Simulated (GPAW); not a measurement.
# BiS (R-3m) in GPAW: notebook, part 2 of 2

GPAW 26.7.0.

### Step 5. Relaxation of cell and atoms, PBE, target pressure 2 GPa, at which the enthalpy is minimised

Input file run.py:

```python
from ase.filters import FrechetCellFilter
from ase.io import read, write
from ase.optimize import BFGS
from ase.units import GPa
from gpaw import GPAW, PW

atoms = read('POSCAR')

calc = GPAW(mode=PW(600),
            xc='PBE',
            kpts={'size': (8, 8, 8), 'gamma': True},
            occupations={'name': 'fermi-dirac', 'width': 0.05},
            nbands=20,
            convergence={'density': 1e-05, 'forces': 0.0001},
            maxiter=150,
            txt='gpaw.txt')
atoms.calc = calc
opt = BFGS(FrechetCellFilter(atoms, scalar_pressure=2 * GPa), trajectory='relax.traj', logfile='-')
done = opt.run(fmax=0.02, steps=60)
calc.write('gs.gpw')
write('result.traj', atoms)
print('Converged:', done)
print('Cell:', atoms.cell.cellpar().round(4))
print('Volume:', round(atoms.get_volume(), 4))
print(atoms.get_scaled_positions().round(5))
```

Input file POSCAR:

```
BiS
1.0
    2.1092708692      1.2177881041      3.5004874800
   -2.1092708692      1.2177881041      3.5004874800
    0.0000000000     -2.4355762082      3.5004874800
Bi S
1 1
Direct
    0.0000000000      0.0000000000      0.0000000000
    0.5000000000      0.5000000000      0.5000000000
```

Potentials or basis: GPAW PAW data sets (gpaw-data 1.2.1), pw.

Launch:

```bash
OMP_NUM_THREADS=1 python run.py
```

gpaw.txt:

```text
__  _  _
 | _ |_)|_||  |
 |__||  | ||/\| - 26.7.0

Input parameters:
  mode=PW(ecut=600.0),
  convergence={'density': 1e-05, 'forces': 0.0001},
  kpts=MonkhorstPack(size=(8, 8, 8), gamma=True),
  maxiter=150,
  nbands=20,
  occupations=Occupations(name='fermi-dirac', width=0.05),
  xc=XC(name='PBE')

Diagonalizing LCAO Hamiltonian
Converting LCAO to pw mode

       S

       Bi

Atoms  # Å, Bohr magnetons
|   | symbol |        x |        y |        z |    initial magnetic moments |
|---|--------|----------|----------|----------|-----------------------------|
| 0 |     Bi | 0.000000 | 0.000000 | 0.000000 | ( 0.0000,  0.0000,  0.0000) |
| 1 |      S | 0.000000 | 0.000000 | 5.250731 | ( 0.0000,  0.0000,  0.0000) |
[... 217 lines left out ...]
Stress tensor  # eV/Ang^3
|        x |        y |        z |
|----------|----------|----------|
| 0.010072 | 0.000000 | 0.000000 |
| 0.000000 | 0.010072 | 0.000000 |
| 0.000000 | 0.000000 | 0.006735 |

Forces  # eV/Ang
|        x |        y |       z |
|----------|----------|---------|
|  0.00000 | -0.00000 | 0.00000 |  # Bi   0
| -0.00000 |  0.00000 | 0.00000 |  # S    1

Interpolating wave functions to new cell

       S

       Bi

Atoms  # Å, Bohr magnetons
|   | symbol |         x |         y |        z |    initial magnetic moments |
|---|--------|-----------|-----------|----------|-----------------------------|
| 0 |     Bi | -0.000000 | -0.000000 | 0.000000 | ( 0.0000,  0.0000,  0.0000) |
| 1 |      S | -0.000000 | -0.000000 | 5.231325 | ( 0.0000,  0.0000,  0.0000) |

Unit cell  # Å
| periodic |         x |         y |        z |  lengths |    angles |
|----------|-----------|-----------|----------|----------|-----------|
|      yes |  2.100124 |  1.212507 | 3.487550 | 4.247788 | 59.260948 |
|      yes | -2.100124 |  1.212507 | 3.487550 | 4.247788 | 59.260948 |
|      yes | -0.000000 | -2.425015 | 3.487550 | 4.247788 | 59.260948 |
[... 450 lines left out ...]
Stress tensor  # eV/Ang^3
|         x |         y |         z |
|-----------|-----------|-----------|
| -0.011906 |  0.000000 | -0.000000 |
|  0.000000 | -0.011906 | -0.000000 |
|  0.000000 | -0.000000 | -0.017946 |

Forces  # eV/Ang
|        x |       y |        z |
|----------|---------|----------|
| -0.00000 | 0.00000 |  0.00000 |  # Bi   0
|  0.00000 | 0.00000 | -0.00000 |  # S    1

Interpolating wave functions to new cell

       S
[... 701 lines left out ...]
No gap
No difference between direct/indirect transitions

Stress tensor  # eV/Ang^3
|        x |        y |         z |
|----------|----------|-----------|
| 0.001397 | 0.000000 |  0.000000 |
| 0.000000 | 0.001397 |  0.000000 |
| 0.000000 | 0.000000 | -0.010701 |

Forces  # eV/Ang
|        x |        y |        z |
|----------|----------|----------|
|  0.00000 | -0.00000 | -0.00000 |  # Bi   0
| -0.00000 |  0.00000 |  0.00000 |  # S    1
[... 230 lines left out ...]
Stress tensor  # eV/Ang^3
|        x |         y |         z |
|----------|-----------|-----------|
| 0.027484 |  0.000000 |  0.000000 |
| 0.000000 |  0.027484 | -0.000000 |
| 0.000000 | -0.000000 |  0.021469 |

Forces  # eV/Ang
|        x |       y |       z |
|----------|---------|---------|
|  0.00000 | 0.00000 | 0.00000 |  # Bi   0
| -0.00000 | 0.00000 | 0.00000 |  # S    1

Interpolating wave functions to new cell

       S
[... 708 lines left out ...]
Stress tensor  # eV/Ang^3
|         x |         y |         z |
|-----------|-----------|-----------|
|  0.011874 | -0.000000 | -0.000000 |
| -0.000000 |  0.011874 |  0.000000 |
| -0.000000 |  0.000000 |  0.028652 |

Forces  # eV/Ang
|       x |        y |       z |
|---------|----------|---------|
| 0.00000 | -0.00000 | 0.00000 |  # Bi   0
| 0.00000 |  0.00000 | 0.00000 |  # S    1

Interpolating wave functions to new cell

       S
[... 466 lines left out ...]
Stress tensor  # eV/Ang^3
|         x |         y |         z |
|-----------|-----------|-----------|
| -0.003366 | -0.000000 |  0.000000 |
|  0.000000 | -0.003366 | -0.000000 |
|  0.000000 | -0.000000 | -0.008309 |

Forces  # eV/Ang
|        x |       y |        z |
|----------|---------|----------|
|  0.00000 | 0.00000 | -0.00000 |  # Bi   0
| -0.00000 | 0.00000 | -0.00000 |  # S    1

Interpolating wave functions to new cell

       S
[... 471 lines left out ...]
Forces  # eV/Ang
|        x |        y |        z |
|----------|----------|----------|
|  0.00000 | -0.00000 | -0.00000 |  # Bi   0
| -0.00000 | -0.00000 | -0.00000 |  # S    1

# Writing to gs.gpw (mode='')
```

stdout:

```text
Step          Energy          fmax
BFGS:    0       -8.237300        0.608403
BFGS:    1       -8.250008        0.488644
BFGS:    2       -8.269526        0.138971
BFGS:    3       -8.269873        0.110808
BFGS:    4       -8.270757        0.099221
BFGS:    5       -8.276299        0.361644
BFGS:    6       -8.265794        1.101801
BFGS:    7       -8.286243        0.559013
BFGS:    8       -8.298212        0.668343
BFGS:    9       -8.346358        1.077220
BFGS:   10       -8.378217        0.516767
BFGS:   11       -8.400235        0.227566
BFGS:   12       -8.406225        0.024535
BFGS:   13       -8.406261        0.000633
Converged: True
Cell: [ 4.5258  4.5258  4.5258 49.1934 49.1934 49.1934]
Volume: 48.7883
[[0.  0.  1. ]
 [0.5 0.5 0.5]]
```

It took 8 min on 1 thread of Arm Neoverse V2, shared host; peak memory 0.37 GiB.

Results:

```
Free energy                                            : -9.0153 eV
Relaxed volume                                         : 24.39 Å³/atom
Relaxed cell                                           : a = 4.526 Å, b = 4.526 Å, c = 4.526 Å, α = 49.19°, β = 49.19°, γ = 49.19°
Space group after relaxing (to 0.05 Å)                 : R-3m (No. 166)
Energy change on relaxing (the enthalpy is what falls) : -54.3 meV/atom
Ionic steps                                            : 14
Pressure after relaxing                                : 2.0 GPa
Band gap on the k mesh                                 : none (metal or under the smearing width)
```

Step by step:
| step | energy change (eV) | largest force (eV/Å) | pressure (GPa) | volume (Å³) |
| --- | --- | --- | --- | --- |
| 1 | 0.0000 | 0.0000 | -1.44 | 53.95 |
| 2 | -0.0044 | 0.0000 | -0.74 | 53.28 |
| 3 | 0.0061 | 0.0000 | 2.23 | 50.87 |
| 4 | 0.0041 | 0.0000 | 2.04 | 51.01 |
| 5 | 0.0007 | 0.0000 | 1.75 | 51.21 |
| 6 | -0.0162 | 0.0000 | 0.42 | 52.11 |
| 7 | -0.0467 | 0.0000 | -4.08 | 55.13 |
| 8 | -0.0330 | 0.0000 | -0.51 | 52.63 |
| 9 | -0.0489 | 0.0000 | -1.02 | 52.85 |
| 10 | -0.0930 | 0.0000 | -2.80 | 52.37 |
| 11 | -0.1140 | 0.0000 | -0.95 | 51.46 |
| 12 | -0.1168 | 0.0000 | 0.80 | 49.92 |
| 13 | -0.1082 | 0.0000 | 2.08 | 48.76 |
| 14 | -0.1087 | 0.0000 | 2.00 | 48.79 |

Final structure:
```
CELL_PARAMETERS angstrom
1.88378 1.08760 3.96884
-1.88378 1.08760 3.96884
0.00000 -2.17521 3.96884
ATOMIC_POSITIONS crystal
Bi 0.00000 0.00000 0.00000
S 0.50000 0.50000 0.50000
```

Levels at points of the mesh, in eV from the Fermi level:
```
           k point  band 8  band 9  band 10  band 11  band 12  band 13
(0.00, 0.00, 0.00)   -5.02   -2.50    -2.50     3.30     3.30     3.49
(0.50, 0.00, 0.00)   -3.65   -2.77    -2.62    -2.10    -0.42     0.10
(0.50, 0.50, 0.00)   -6.85   -5.61    -3.91     2.36     2.72     3.35
(0.50, 0.50, 0.50)   -2.14   -2.14    -0.90    -0.02     1.41     1.41
```

Caveat: the real-space grid changes only in steps as the cell moves; spin-orbit coupling is left out, which moves the levels of the heavy elements.

### Step 6. Overview

| task | cell | optimizer | fmax | max steps | convergence | target pressure | gap on the mesh (eV) | pressure (GPa) |
| --- | --- | --- | --- | --- | --- | --- | --- | --- |
| single point | strain = 0.04 | - | - | - | - | - | none | -5.1 |
| single point | as given | - | - | - | - | - | none | -1.4 |
| relaxation of cell and atoms | relaxed | BFGS | 0.02 eV/Å | 60 | density=1e-05 forces=0.0001 | - | none | 0.0 |
| relaxation of cell and atoms | relaxed to 2 GPa | BFGS | 0.02 eV/Å | 60 | density=1e-05 forces=0.0001 | 2 GPa | none | 2.0 |

Alike in all rows: level PBE; potentials or basis GPAW PAW data sets (gpaw-data 1.2.1), pw; no spin polarisation; k mesh 8 × 8 × 8; cutoff (eV) 600; smearing fermi-dirac 0.05 eV.

Caveats: spin-orbit coupling is left out, which moves the levels of the heavy elements; the density grid can change from cell to cell, which puts small steps into energies and stress (some runs); the real-space grid changes only in steps as the cell moves (some runs).

Total energies depend on the potentials used, so only differences within one code and one set of settings carry meaning.
